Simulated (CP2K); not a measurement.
# One shape, several levels: CH5NO2Zn (SMILES N[CH](O)[Zn][OH])

Wanted: a comparison of 3 runs (MNDOD, DFTB2-UFF, GFN1-xTB) of CH5NO2Zn. 

The calculation is run with CP2K 2026.2.

4 further runs of the same task are left out: 1 that didn't finish, 3 set aside as unsound or not needed.

**1. The structure to begin with**

The species is CH5NO2Zn (10 atoms), meant as a singlet with charge 0. SMILES: `N[CH](O)[Zn][OH]`. Geometry: a GFN2-xTB relaxation, a rough one for these elements and not checked as a minimum. This is one conformer, not always the lowest.

Bond lengths: N1–C2 1.413 Å, C2–O3 1.384 Å, C2–Zn4 2.110 Å, Zn4–O5 1.826 Å, N1–H6 1.014 Å, N1–H7 1.010 Å, C2–H8 1.089 Å, O3–H9 0.967 Å, O5–H10 0.953 Å. Some angles: N1–C2–O3 112.0°, N1–C2–Zn4 111.1°, O3–C2–Zn4 100.2°, C2–Zn4–O5 101.7°, N1–C2–H8 110.2°, O3–C2–H8 107.4°, Zn4–C2–H8 115.5°, C2–N1–H6 113.1°, C2–N1–H7 114.0°, C2–O3–H9 108.3°.

**2. Energy and gradient at MNDOD (run 1)**

The input, molecule.xyz:

```xyz
10

N     -0.437420     0.853400     1.071400
C     -0.322910    -0.529780     0.803810
O      0.988980    -0.964720     0.877030
Zn    -0.743090    -0.950460    -1.220710
O      0.456260     0.126380    -2.078380
H      0.081110     1.429160     0.417400
H     -1.390000     1.176550     1.159920
H     -0.897230    -1.102580     1.531110
H      1.548550    -0.321800     0.420110
H      0.715740     0.283830    -2.981700
```

The input, run.inp:

```
&GLOBAL
   PROJECT run
   RUN_TYPE ENERGY_FORCE
   PRINT_LEVEL MEDIUM
&END GLOBAL

&FORCE_EVAL
   METHOD QS
   &DFT
      &QS
         METHOD MNDOD
         EPS_DEFAULT 1.0E-10
         &SE
            &COULOMB
               CUTOFF [angstrom] 50
               RC_RANGE [angstrom] 0
            &END COULOMB
            &EXCHANGE
               CUTOFF [angstrom] 50
               RC_RANGE [angstrom] 0
            &END EXCHANGE
         &END SE
      &END QS
      &POISSON
         PERIODIC NONE
         POISSON_SOLVER ANALYTIC
      &END POISSON
      &SCF
         SCF_GUESS ATOMIC
         EPS_SCF 1.0E-07
         MAX_SCF 150
         ADDED_MOS 2
         &DIAGONALIZATION
            ALGORITHM STANDARD
         &END DIAGONALIZATION
         &MIXING
            METHOD DIRECT_P_MIXING
            ALPHA 0.4
         &END MIXING
         &SMEAR ON
            METHOD FERMI_DIRAC
            ELECTRONIC_TEMPERATURE [K] 300
         &END SMEAR
      &END SCF
      &PRINT
         &MOMENTS
            PERIODIC F
            REFERENCE COM
            MAX_MOMENT 1
         &END MOMENTS
         &MO ON
            ENERGIES T
            OCCUPATION_NUMBERS T
            NDIGITS 6
            &EACH
               QS_SCF 0
            &END EACH
            ADD_LAST NUMERIC
         &END MO
         &HIRSHFELD OFF
         &END HIRSHFELD
      &END PRINT
   &END DFT
   &SUBSYS
      &CELL
         ABC 10.9 10.5 12.5
         PERIODIC NONE
      &END CELL
      &TOPOLOGY
         COORD_FILE_NAME molecule.xyz
         COORD_FILE_FORMAT XYZ
         &CENTER_COORDINATES
         &END CENTER_COORDINATES
      &END TOPOLOGY
   &END SUBSYS
   &PRINT
      &FORCES ON
      &END FORCES
   &END PRINT
&END FORCE_EVAL
```

On the command line:

```console
OMP_NUM_THREADS=1 cp2k.psmp -i run.inp -o run.out
```

Log:

```text
CP2K| version string:                                       CP2K version 2026.2
[...]
 GLOBAL| Method name                                                        CP2K
[...]
 GLOBAL| Run type                                                   ENERGY_FORCE
[...]
                             - Atoms:                                         10
[...]
                             - Spherical basis functions:                     25
[...]
 Number of electrons:                                                         28
[...]
     1 P_Mix/Diag. 0.40E+00    0.0     0.82978977       -32.0882145005 -3.21E+01
[...]
    21 DIIS/Diag.  0.20E-07    0.0     0.00000004       -39.6091246459 -2.13E-14
  *** SCF run converged in    21 steps ***
  Core-core repulsion energy [eV]:                           1925.52233627674877
  Core Hamiltonian energy [eV]:                             -1769.01502064456486
  Two-electron integral energy [eV]:                        -2468.65282118764253
  Electronic energy [eV]:                                   -3003.34143123838612
  Electronic entropic energy:                                  -0.00000000000000
  Fermi energy:                                                -0.08098367030526
  Total energy [eV]:                                        -1077.81909496163735
  Atomic reference energy [eV]:                              1075.94499109909611
  Heat of formation [kcal/mol]:                               -43.21786518822585
[...]
 SE_DIPOLE| Moment [Debye]          1.47299098      -0.38618958       2.29230077
 SE_DIPOLE| Derivative [a.u.]       0.00000000       0.00000000       0.00000000
 ENERGY| Total FORCE_EVAL ( QS ) energy [hartree]            -39.609124645895136
 FORCES| Atomic forces [hartree/bohr]
 FORCES|   Atom     x               y               z               |f|
 FORCES|      1  8.57970467E-04  4.30063222E-02  8.63261230E-03   4.38725638E-02
 FORCES|      2 -8.61941901E-03 -3.72419045E-02 -2.91316080E-02   4.80614650E-02
 FORCES|      3  1.88248221E-02  1.79629220E-02 -1.41330237E-02   2.96105192E-02
 FORCES|      4  1.44428912E-02  1.53473653E-02  1.80234437E-02   2.77305472E-02
 FORCES|      5 -1.99380633E-03 -5.26703915E-03 -3.72016628E-02   3.76255323E-02
 FORCES|      6 -1.01640677E-02  4.61358886E-03  5.99740805E-03   1.26713211E-02
 FORCES|      7  5.78777967E-03 -9.43554163E-04 -4.77097349E-03   7.55981984E-03
 FORCES|      8 -1.77459328E-02 -1.49074436E-02  1.22742666E-02   2.62260868E-02
 FORCES|      9  6.11176897E-03 -1.82102919E-02  1.32167854E-02   2.33163433E-02
 FORCES|     10 -7.50200658E-03 -4.35996496E-03  2.70927520E-02   2.84483147E-02
 FORCES| Sum    -4.99600361E-16  1.17961196E-15 -1.11022302E-16
 FORCES| Total atomic force                                       1.28585025E-15
[...]
```

It took 0.47 s on 1 thread of Arm Neoverse N1, shared host; peak memory 0.14 GiB.

**3. A single-point energy at DFTB2-UFF (run 2)**

molecule.xyz is that of step 2.

The input, calc.inp:

```
&GLOBAL
  PROJECT_NAME calc
  RUN_TYPE ENERGY
  PRINT_LEVEL MEDIUM
&END GLOBAL

&FORCE_EVAL
  METHOD Quickstep
  &DFT
    CHARGE 0
    MULTIPLICITY 1
    # Quickstep
    &QS
      METHOD DFTB
      EPS_DEFAULT 1.0E-10
      &DFTB
        SELF_CONSISTENT T
        DISPERSION T
        &PARAMETER
          PARAM_FILE_PATH DFTB/scc
          PARAM_FILE_NAME scc_parameter
          UFF_FORCE_FIELD uff_table
        &END PARAMETER
      &END DFTB
    &END QS
    # no periodic images
    &POISSON
      PERIODIC NONE
      POISSON_SOLVER ANALYTIC
    &END POISSON
    # SCF settings
    &SCF
      SCF_GUESS ATOMIC
      EPS_SCF 1.0E-07
      MAX_SCF 30
      &OT ON
        MINIMIZER DIIS
        PRECONDITIONER FULL_SINGLE_INVERSE
      &END OT
      &OUTER_SCF
        EPS_SCF 1.0E-07
        MAX_SCF 5
      &END OUTER_SCF
    &END SCF
    # extra output
    &PRINT
      &MOMENTS
        PERIODIC F
        REFERENCE COM
        MAX_MOMENT 1
      &END MOMENTS
      &MO_CUBES
        NLUMO 1
        NHOMO -1
        WRITE_CUBE F
      &END MO_CUBES
      &HIRSHFELD OFF
      &END HIRSHFELD
    &END PRINT
  &END DFT
  &SUBSYS
    # vacuum box
    &CELL
      ABC [angstrom] 10.9 10.5 12.5
      PERIODIC NONE
    &END CELL
    &TOPOLOGY
      COORD_FILE_NAME molecule.xyz
      COORD_FILE_FORMAT XYZ
      &CENTER_COORDINATES
      &END CENTER_COORDINATES
    &END TOPOLOGY
  &END SUBSYS
&END FORCE_EVAL
```

On the command line:

```console
OMP_NUM_THREADS=1 cp2k.psmp -i calc.inp -o calc.out
```

Log:

```text
CP2K| version string:                                       CP2K version 2026.2
[...]
 GLOBAL| Method name                                                        CP2K
[...]
 GLOBAL| Run type                                                         ENERGY
[...]
                             - Atoms:                                         10
[...]
                             - Spherical basis functions:                     30
[...]
 Number of electrons:                                                         38
[...]
     1 OT DIIS     0.80E-01    0.0     0.21446354       -13.1411428038 -1.31E+01
[...]
     5 OT DIIS     0.80E-01    0.0     0.00000005       -16.8764531714 -5.19E-13
  *** SCF run converged in     5 steps ***
[...]
 TB_DIPOLE| Moment [Debye]         -1.08972926       0.85448968      -0.08172626
 TB_DIPOLE| Derivative [a.u.]       0.00000000       0.00000000       0.00000000
 *** WARNING in qs_scf_post_tb.F:608 :: Printing of MO cube files not ***
 *** implemented for TB methods.                                      ***
 ENERGY| Total FORCE_EVAL ( QS ) energy [hartree]            -16.876453171354424
[...]
```

Wall time 0.97 s (1 thread of Arm Neoverse N1, shared host); peak memory 0.14 GiB.

**4. A single-point energy at GFN1-xTB (run 3)**

The input, qs.inp:

```
&FORCE_EVAL
  METHOD Quickstep
  &DFT
    CHARGE 0
    MULTIPLICITY 1
    &QS
      METHOD XTB
      EPS_DEFAULT 1.0E-10
      &XTB
        GFN_TYPE 1
        CHECK_ATOMIC_CHARGES F
      &END XTB
    &END QS
    &POISSON
      PERIODIC NONE
      POISSON_SOLVER ANALYTIC
    &END POISSON
    &SCF
      SCF_GUESS CORE
      EPS_SCF 1.0E-06
      MAX_SCF 25
      &OT ON
        MINIMIZER CG
        PRECONDITIONER FULL_ALL
      &END OT
      &OUTER_SCF
        EPS_SCF 1.0E-06
        MAX_SCF 3
      &END OUTER_SCF
    &END SCF
    &PRINT
      &MOMENTS
        PERIODIC F
        REFERENCE COM
        MAX_MOMENT 1
      &END MOMENTS
      &MO_CUBES
        NLUMO 3
        NHOMO -1
        WRITE_CUBE F
      &END MO_CUBES
      &HIRSHFELD OFF
      &END HIRSHFELD
    &END PRINT
  &END DFT
  &SUBSYS
    &CELL
      ABC [angstrom] 14.9 14.5 16.5
      PERIODIC NONE
    &END CELL
    &COORD
      N     -0.437420     0.853400     1.071400
      C     -0.322910    -0.529780     0.803810
      O      0.988980    -0.964720     0.877030
      Zn    -0.743090    -0.950460    -1.220710
      O      0.456260     0.126380    -2.078380
      H      0.081110     1.429160     0.417400
      H     -1.390000     1.176550     1.159920
      H     -0.897230    -1.102580     1.531110
      H      1.548550    -0.321800     0.420110
      H      0.715740     0.283830    -2.981700
    &END COORD
    &TOPOLOGY
      &CENTER_COORDINATES
      &END CENTER_COORDINATES
    &END TOPOLOGY
  &END SUBSYS
&END FORCE_EVAL

&GLOBAL
  PROJECT qs
  RUN_TYPE ENERGY
  PRINT_LEVEL MEDIUM
&END GLOBAL
```

On the command line:

```console
OMP_NUM_THREADS=1 cp2k.psmp qs.inp > qs.out
```

Log:

```text
CP2K| version string:                                       CP2K version 2026.2
[...]
 GLOBAL| Method name                                                        CP2K
[...]
 GLOBAL| Run type                                                         ENERGY
[...]
                             - Atoms:                                         10
[...]
                             - Spherical basis functions:                     30
[...]
 Number of electrons:                                                         28
[...]
     1 OT CG       0.15E+00    0.0     0.12380787       -17.9307936263 -1.79E+01
[...]
    17 OT CG       0.73E-01    0.0     0.00000097       -18.1714674122 -4.49E-11
  *** SCF run converged in    17 steps ***
[...]
 TB_DIPOLE| Moment [Debye]         -2.58919214       0.14065431      -0.01915345
 TB_DIPOLE| Derivative [a.u.]       0.00000000       0.00000000       0.00000000
[...]
 ENERGY| Total FORCE_EVAL ( QS ) energy [hartree]            -18.171467412232797
[...]
```

Wall time 0.85 s (1 thread of Arm Neoverse N1, shared host); peak memory 0.15 GiB.

**5. The series**

```csv
run,level,task,iteration cap,energy (Eh),dipole moment (D),HOMO energy (eV),wall time
1,MNDOD,gradient,150,-39.609125,2.75,-8.69,0.47 s
2,DFTB2-UFF,energy,30,-16.876453,1.39,–,0.97 s
3,GFN1-xTB,energy,25,-18.171467,2.59,-9.90,0.85 s
```

**6. Summary of results**

```
                                        quantity         value
                             run 3: total energy  -18.17147 Eh
run 3: dipole moment (from atomic charges alone)        2.59 D
                              run 3: HOMO energy      -9.90 eV
                        run 3: dispersion energy  -7.70 kJ/mol
```

What this shows: The dipole moment (its size) runs from 1.39 D (DFTB2-UFF) to 2.75 D (MNDOD). Some of these are taken from atomic charges alone. Force-field and semi-empirical energies have zeros of their own, so their totals don't compare. All runs together took 2.3 s, the longest 0.97 s.
